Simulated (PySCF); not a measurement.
**H8NOPSi2: a tour of settings**

Aim: see how H8NOPSi2 (`N[Si@@](O)([SiH3])P`) answers to the choice of functional, basis, grid and SCF options, and what happens with inputs that are wrong on purpose.

The runs use PySCF 2.14.0, with density-fitted response routines of our own; the level of theory stands in each step. All values are computed, except where a source is named. Atoms are numbered from 0 throughout.

### 1 The starting structure

13 atoms, charge 0, multiplicity 1; geometry from: GFN2-xTB.

Bonds of the start (Å): N0–Si1 1.74, Si1–O2 1.63, Si1–Si3 2.32, Si1–P4 2.26, N0–H5 1.01, N0–H6 1.01, O2–H7 0.96, Si3–H8 1.47, Si3–H9 1.47, Si3–H10 1.47, P4–H11 1.38, P4–H12 1.38.

### 2 NMR shieldings: PBE0/pcSseg-1

Job settings and geometry (Å):

```
{"job": {"kind": "nmr", "xc": "PBE0", "basis": "pcSseg-1"}, "charge": 0, "multiplicity": 1}
N      0.371798     1.572350    -1.092943
Si     0.290200     0.339431     0.126685
O      0.418860     1.087477     1.572821
Si    -1.701649    -0.821907     0.421166
P      2.188607    -0.810497    -0.309580
H     -0.319181     2.305907    -1.088108
H      0.581538     1.308205    -2.041653
H      1.156388     1.662248     1.767190
H     -2.860731     0.077739     0.444558
H     -1.741770    -1.614259     1.652872
H     -1.940163    -1.763519    -0.683573
H      1.903313    -1.827841     0.582360
H      1.648402    -1.514846    -1.369523
```

With the program's defaults for keys left out, this is: GIAO PBE0/pcSseg-1 NMR shielding, non-relativistic, gas phase.

On the command line:

```bash
$ OMP_NUM_THREADS=1 python probes_run.py task.json out
```

One launch serves the whole session: the jobs run in the order shown.

Output:

```text
coarse grid: 11984 points
cycle   1  E = -1054.4748460361  dE =  3.106e-01  |g| = 7.852e-01  |ddm| = 3.207e+00
cycle   2  E = -1054.3240964097  dE =  1.507e-01  |g| = 1.183e+00  |ddm| = 1.776e+00
cycle   3  E = -1054.5881698792  dE = -2.641e-01  |g| = 8.265e-02  |ddm| = 1.263e+00
cycle   4  E = -1054.5892730294  dE = -1.103e-03  |g| = 4.533e-02  |ddm| = 1.191e-01
cycle   5  E = -1054.5896756957  dE = -4.027e-04  |g| = 1.031e-02  |ddm| = 4.894e-02
cycle   6  E = -1054.5896994704  dE = -2.377e-05  |g| = 2.609e-03  |ddm| = 1.443e-02
cycle   7  E = -1054.5897008685  dE = -1.398e-06  |g| = 3.957e-04  |ddm| = 3.912e-03
final grid: 100960 points
cycle   8  E = -1054.6235961496  dE = -1.648e-05  |g| = 7.142e-03  |ddm| = 2.032e-02
cycle   9  E = -1054.6235831915  dE =  1.296e-05  |g| = 1.084e-02  |ddm| = 1.429e-02
cycle  10  E = -1054.6236056969  dE = -2.251e-05  |g| = 4.957e-04  |ddm| = 8.833e-03
cycle  11  E = -1054.6236057452  dE = -4.825e-08  |g| = 1.674e-04  |ddm| = 8.066e-04
cycle  12  E = -1054.6236057518  dE = -6.683e-09  |g| = 5.403e-05  |ddm| = 2.677e-04
cycle  13  E = -1054.6236057524  dE = -5.577e-10  |g| = 1.509e-05  |ddm| = 6.058e-05
converged SCF energy = -1054.6236057524

GIAO shielding tensors (ppm)
atom      isotropic    diamagn.    paramagn.     s11        s22        s33       span
  0 N      223.404     319.823     -96.419    193.021    228.717    248.473     55.453
  1 Si     340.223     878.549    -538.325    319.830    339.658    361.183     41.352
  2 O      277.305     388.537    -111.232    248.627    274.016    309.272     60.645
  3 Si     467.081     880.994    -413.912    458.088    461.622    481.534     23.446
  4 P      593.759     968.651    -374.892    537.643    617.884    625.749     88.105
  5 H       30.800      31.368      -0.567     24.258     26.358     41.785     17.528
  6 H       31.118      32.221      -1.102     24.510     28.211     40.634     16.124
  7 H       29.881      31.003      -1.121     22.395     24.320     42.929     20.534
  8 H       28.332      29.755      -1.422     25.110     26.085     33.801      8.691
  9 H       28.242      29.692      -1.451     24.961     26.201     33.563      8.602
 10 H       28.593      30.100      -1.507     25.473     26.821     33.486      8.013
 11 H       30.753      31.491      -0.738     25.909     27.902     38.449     12.540
 12 H       30.801      32.012      -1.210     26.222     28.039     38.143     11.922
```

It took 66 s on 1 thread, shared host.

Shifts follow as δ = σ(reference) − σ, with reference shieldings (ppm) from runs at the same level and on the same kind of geometry: 1H TMS 31.72, 29Si TMS 349.2, 15N NH3 267.7, 17O H2O 336.1, 31P H3PO4 318.4. The references are single molecules in the gas phase, so shifts against H2O, NH3, PH3, H3PO4 or CFCl3 are not on the usual liquid scales and can be off by tens of ppm. Atoms listed in one row are averaged.

```tsv
atoms	environment	σ (ppm)	δ (ppm)
H8, H9, H10	hydrogen on a silicon bonded to Si	28.39	3.33
H7	hydrogen on an oxygen bonded to Si	29.88	1.84
H11, H12	hydrogen on a phosphorus bonded to Si	30.78	0.94
H5, H6	hydrogen on a nitrogen bonded to Si	30.96	0.76
N0	nitrogen bonded to Si, 2 H	223.4	44.3
Si1	silicon bonded to N, O, P, Si	340.2	8.9
Si3	silicon bonded to Si, 3 H	467.1	-117.9
O2	oxygen bonded to Si, H	277.3	58.8
P4	phosphorus bonded to Si, 2 H	593.8	-275.4
```

Charges from the same density, by scheme (e):

```tsv
atoms	Mulliken	IAO	Hirshfeld	ESP fit
N0	-0.63	-0.85	-0.32	-1.03
Si1	0.74	0.97	0.33	0.78
O2	-0.55	-0.79	-0.31	-0.67
Si3	0.16	0.23	0.19	-0.09
P4	-0.26	-0.14	-0.04	-0.39
```

Mayer bond orders: N0–Si1 0.99, Si1–O2 1.04, Si1–Si3 0.83, Si1–P4 0.95.

Orbitals, density, ELF and potential are computed afterwards from the orbital file.

Frontier orbitals at PBE0/pcSseg-1, with the share of their density that lies nearest to each atom:

```tsv
orbital	energy (eV)	lies on
HOMO	-7.03	P4 34 %; Si1, Si3 about 14 % each; N0 14 %
LUMO	-0.01	Si1 23 %; P4 16 %; Si3 12 %
```

ELF in a plane through or near 4 of the atoms.

Ten even steps from '0' (0.00) to '9' (1.00):
```
0000000000000000000000000000
0000000000000000000000000000
0000000000000000000000000000
0000000000000000000000000000
0000000002677100000121000000
0000000224787200004899620000
0000004777764100018999982000
0000005899876322248999982000
0000002678883127755899851000
0000000002316609916504210000
0000123234641129826415420000
0001679986898656642577530000
0002799934137421123566420000
0003899817426310000111000000
0001689984689850000000000000
0000367765689860000000000000
0000012221236420000000000000
0000000000000000000000000000
0000000000000000000000000000
0000000000000000000000000000
```
The map spans 10.5 Å across and 10.3 Å up, centred on the molecule. Atoms in the plane (x, y in Å): Si1 (-0.4, 0.2), Si3 (1.9, 0.0), P4 (-1.6, -1.7), H8 (2.6, 1.3).

log10 of the density (e/Å³) in the same plane.

Ten even steps from '0' (-4.0) to '9' (1.5):
```
0000000000000000000000000000
0000000000000000000000000000
0000000000000000000000000000
0000000012222110001111000000
0000001234444321122222221000
0000012345555432233444332100
0000123456666543345565443110
0000124567776555556776543210
0000124556776666666776543210
0000223455669976669866543210
0002334456667766669876543210
0012345666776665556666543210
0013445678776554455555432110
0113446679876544333443322100
1112345666666543222222211000
1122334555665543211111100000
1111223344444332100000000000
1111112222222221000000000000
1100000111111100000000000000
0000000000000000000000000000
```
The map spans 10.5 Å across and 10.3 Å up, centred on the molecule. Atoms in the plane (x, y in Å): Si1 (-0.4, 0.2), Si3 (1.9, 0.0), P4 (-1.6, -1.7), H8 (2.6, 1.3).

On the surface of density 0.002 e/bohr³ the electrostatic potential runs from -1.19 V near O2 to 2.08 V near H7.

### 3 Excited states and response: PBE0/def2-SVPD

Settings changed since step 2:

```diff
@@ -1,2 +1,2 @@
-{"job": {"kind": "nmr", "xc": "PBE0", "basis": "pcSseg-1"}, "charge": 0, "multiplicity": 1}
+{"job": {"kind": "uv", "xc": "PBE0", "basis": "def2-SVPD", "nstates": 6, "ntriplets": 2}, "charge": 0, "multiplicity": 1}
 N      0.371798     1.572350    -1.092943
```

Method: TDDFT PBE0/def2-SVPD, vertical, gas phase, core orbitals frozen in the response.

Output:

```text
coarse grid: 11984 points
cycle   1  E = -1054.0731291285  dE =  2.755e-01  |g| = 7.371e-01  |ddm| = 4.350e+00
cycle   2  E = -1053.9063197842  dE =  1.668e-01  |g| = 1.168e+00  |ddm| = 2.099e+00
cycle   3  E = -1054.1800811361  dE = -2.738e-01  |g| = 8.198e-02  |ddm| = 1.241e+00
cycle   4  E = -1054.1812115497  dE = -1.130e-03  |g| = 4.672e-02  |ddm| = 1.566e-01
cycle   5  E = -1054.1816839507  dE = -4.724e-04  |g| = 1.051e-02  |ddm| = 6.883e-02
cycle   6  E = -1054.1817117635  dE = -2.781e-05  |g| = 1.916e-03  |ddm| = 1.801e-02
cycle   7  E = -1054.1817128565  dE = -1.093e-06  |g| = 5.442e-04  |ddm| = 4.621e-03
final grid: 100960 points
cycle   8  E = -1054.3064220250  dE = -1.684e-05  |g| = 6.393e-03  |ddm| = 6.743e-02
cycle   9  E = -1054.3064095688  dE =  1.246e-05  |g| = 1.009e-02  |ddm| = 1.747e-02
cycle  10  E = -1054.3064305888  dE = -2.102e-05  |g| = 4.138e-04  |ddm| = 1.001e-02
cycle  11  E = -1054.3064306357  dE = -4.690e-08  |g| = 1.453e-04  |ddm| = 1.026e-03
cycle  12  E = -1054.3064306408  dE = -5.086e-09  |g| = 6.126e-05  |ddm| = 2.861e-04
cycle  13  E = -1054.3064306416  dE = -8.454e-10  |g| = 1.076e-05  |ddm| = 8.696e-05
converged SCF energy = -1054.3064306416

Static polarisability (au): isotropic 98.116, principal 83.056 93.395 117.897

Singlet excitations
state   eV       nm        f      main configurations
  1   5.8082    213.5   0.06082   H->L 0.65, H->L+1 0.25
  2   5.8723    211.1   0.02483   H->L+1 0.69, H->L 0.24
  3   6.2874    197.2   0.14324   H->L+2 0.76, H-1->L 0.16
  4   6.5250    190.0   0.07010   H-1->L 0.48, H->L+3 0.32
  5   6.5909    188.1   0.01952   H-1->L+1 0.88
  6   6.6403    186.7   0.19550   H->L+3 0.41, H-1->L 0.26, H->L+4 0.17

Triplet excitations (Tamm-Dancoff, eV): 4.9485 5.3673
```

It took 68 s on 1 thread, shared host.

The orbitals next to the gap, with their largest atomic shares:

```tsv
orbital	eV	atoms
HOMO−3	-9.32	O2 24 %, Si3 23 %, H10 14 %
HOMO−2	-8.92	P4 33 %, O2 30 %, Si1 11 %
HOMO−1	-7.77	N0 44 %, P4 26 %, Si1 9 %
HOMO	-7.04	P4 36 %, Si1 17 %, Si3 15 %
LUMO	-0.19	Si1 24 %, P4 22 %, Si3 17 %
LUMO+1	0.05	Si3 23 %, Si1 20 %, N0 12 %
LUMO+2	0.26	Si3 23 %, P4 19 %, Si1 18 %
```

With each of the 6 states as a Gaussian band of 0.4 eV half-width at 1/e, the curve within the window shown has maxima at 191 nm (ε 15,000) L/(mol cm). Beyond the last state computed it falls off for lack of states. The curve at chosen wavelengths:

```json
{"nm": "179", "ε (L/mol/cm)": "6250"}
{"nm": "181", "ε (L/mol/cm)": "8416"}
{"nm": "184", "ε (L/mol/cm)": "11591"}
{"nm": "186", "ε (L/mol/cm)": "13313"}
{"nm": "188", "ε (L/mol/cm)": "14510"}
{"nm": "191", "ε (L/mol/cm)": "15161"}
{"nm": "193", "ε (L/mol/cm)": "14879"}
{"nm": "196", "ε (L/mol/cm)": "13663"}
{"nm": "198", "ε (L/mol/cm)": "12536"}
{"nm": "200", "ε (L/mol/cm)": "11317"}
{"nm": "203", "ε (L/mol/cm)": "9537"}
{"nm": "205", "ε (L/mol/cm)": "8472"}
{"nm": "207", "ε (L/mol/cm)": "7531"}
{"nm": "210", "ε (L/mol/cm)": "6331"}
{"nm": "212", "ε (L/mol/cm)": "5639"}
{"nm": "214", "ε (L/mol/cm)": "5004"}
{"nm": "217", "ε (L/mol/cm)": "4119"}
{"nm": "219", "ε (L/mol/cm)": "3561"}
{"nm": "221", "ε (L/mol/cm)": "3030"}
{"nm": "224", "ε (L/mol/cm)": "2298"}
{"nm": "226", "ε (L/mol/cm)": "1865"}
{"nm": "229", "ε (L/mol/cm)": "1313"}
{"nm": "231", "ε (L/mol/cm)": "1013"}
{"nm": "233", "ε (L/mol/cm)": "766"}
{"nm": "236", "ε (L/mol/cm)": "486"}
{"nm": "238", "ε (L/mol/cm)": "351"}
```

Leading natural transition orbitals of singlet state 6: the hole lies on P4 47 %; Si1 15 %; Si3 11 %; the particle on P4 30 %; H11 16 %; H12 10 %.

Leading natural transition orbitals of singlet state 1: the hole lies on P4 30 %; N0 15 %; Si1, Si3 about 14 % each; the particle on H7 19 %; Si1 19 %; P4 13 %.

Further results of this job:

```tsv
property	computed
dipole moment (D)	1.43
polarisability (Å³)	14.54
HOMO–LUMO gap (eV)	6.84
−ε(HOMO) (eV)	7.04
```

### 4 Excited states and response: CAM-B3LYP/def2-SVPD

Settings changed since step 3:

```diff
@@ -1,2 +1,2 @@
-{"job": {"kind": "uv", "xc": "PBE0", "basis": "def2-SVPD", "nstates": 6, "ntriplets": 2}, "charge": 0, "multiplicity": 1}
+{"job": {"kind": "uv", "xc": "CAM-B3LYP", "basis": "def2-SVPD", "nstates": 12, "ntriplets": 0, "tda": false, "scf": {"conv": 0.1, "max_cycle": 91}}, "charge": 0, "multiplicity": 1}
 N      0.371798     1.572350    -1.092943
```

Method: TDDFT CAM-B3LYP/def2-SVPD, vertical, gas phase, core orbitals frozen in the response.

Output:

```text
final grid: 100960 points
cycle   1  E = -1054.6731394031  dE =  2.745e-01  |g| = 7.434e-01  |ddm| = 4.350e+00
cycle   2  E = -1054.6090610691  dE =  6.408e-02  |g| = 9.682e-01  |ddm| = 1.997e+00
cycle   3  E = -1054.7868821927  dE = -1.778e-01  |g| = 6.333e-02  |ddm| = 9.657e-01
cycle   4  E = -1054.7875475930  dE = -6.654e-04  |g| = 3.754e-02  |ddm| = 1.357e-01
converged SCF energy = -1054.7875475930

Static polarisability (au): isotropic 96.694, principal 82.472 92.071 115.540

Singlet excitations
state   eV       nm        f      main configurations
  1   6.0678    204.3   0.06046   H->L+1 0.42, H->L 0.30, H->L+2 0.14
  2   6.1323    202.2   0.03415   H->L 0.52, H->L+2 0.25, H->L+1 0.10
  3   6.5263    190.0   0.26086   H->L+2 0.38, H->L+1 0.32, H->L+3 0.09
  4   6.7456    183.8   0.05220   H->L+4 0.38, H->L+3 0.31, H-1->L+1 0.12
  5   6.8804    180.2   0.12631   H-1->L 0.54, H->L+2 0.10, H->L+4 0.09
  6   7.1151    174.3   0.13220   H-1->L+1 0.57, H-1->L 0.11, H->L+3 0.11
  7   7.2778    170.4   0.07240   H->L+3 0.33, H->L+4 0.23, H->L+5 0.14
  8   7.5421    164.4   0.10388   H-1->L+2 0.65
  9   7.7012    161.0   0.02902   H-2->L 0.60, H-2->L+1 0.17
 10   7.7782    159.4   0.00572   H->L+5 0.44, H->L+6 0.13, H->L+4 0.10
 11   7.9604    155.8   0.01394   H->L+7 0.53
 12   7.9999    155.0   0.08939   H->L+6 0.31, H-1->L+4 0.14, H-1->L+3 0.11
```

It took 54 s on 1 thread, shared host.

The run ended normally, but its values are not to be used for the molecule: the SCF threshold of 0.1 Eh is far too loose. Its HOMO lies at -8.28 eV, against -7.04 eV in step 3 (PBE0/def2-SVPD), a different level, so the two don't compare directly.

### 5 Spin-spin couplings: B97-2/6-311+G(2d,p)

Settings changed since step 4:

```diff
@@ -1,2 +1,2 @@
-{"job": {"kind": "uv", "xc": "CAM-B3LYP", "basis": "def2-SVPD", "nstates": 12, "ntriplets": 0, "tda": false, "scf": {"conv": 0.1, "max_cycle": 91}}, "charge": 0, "multiplicity": 1}
+{"job": {"kind": "j", "xc": "B97-2", "basis": "6-311+G(2d,p)", "scf": {"max_cycle": 80}}, "charge": 1, "multiplicity": 1}
 N      0.371798     1.572350    -1.092943
```

Level: B97-2/6-311+G(2d,p).

Output:

```text
RuntimeError: Electron number 65 and spin 0 are not consistent
Note mol.spin = 2S = Nalpha - Nbeta, not 2S+1
```

It took 0.2 s on 1 thread, shared host.

**What went wrong.** Charge and multiplicity don't fit the number of electrons: an even count needs an odd multiplicity, and the reverse. The remedy is to mend the charge or the multiplicity.

(Continued in part 2 of 2.)
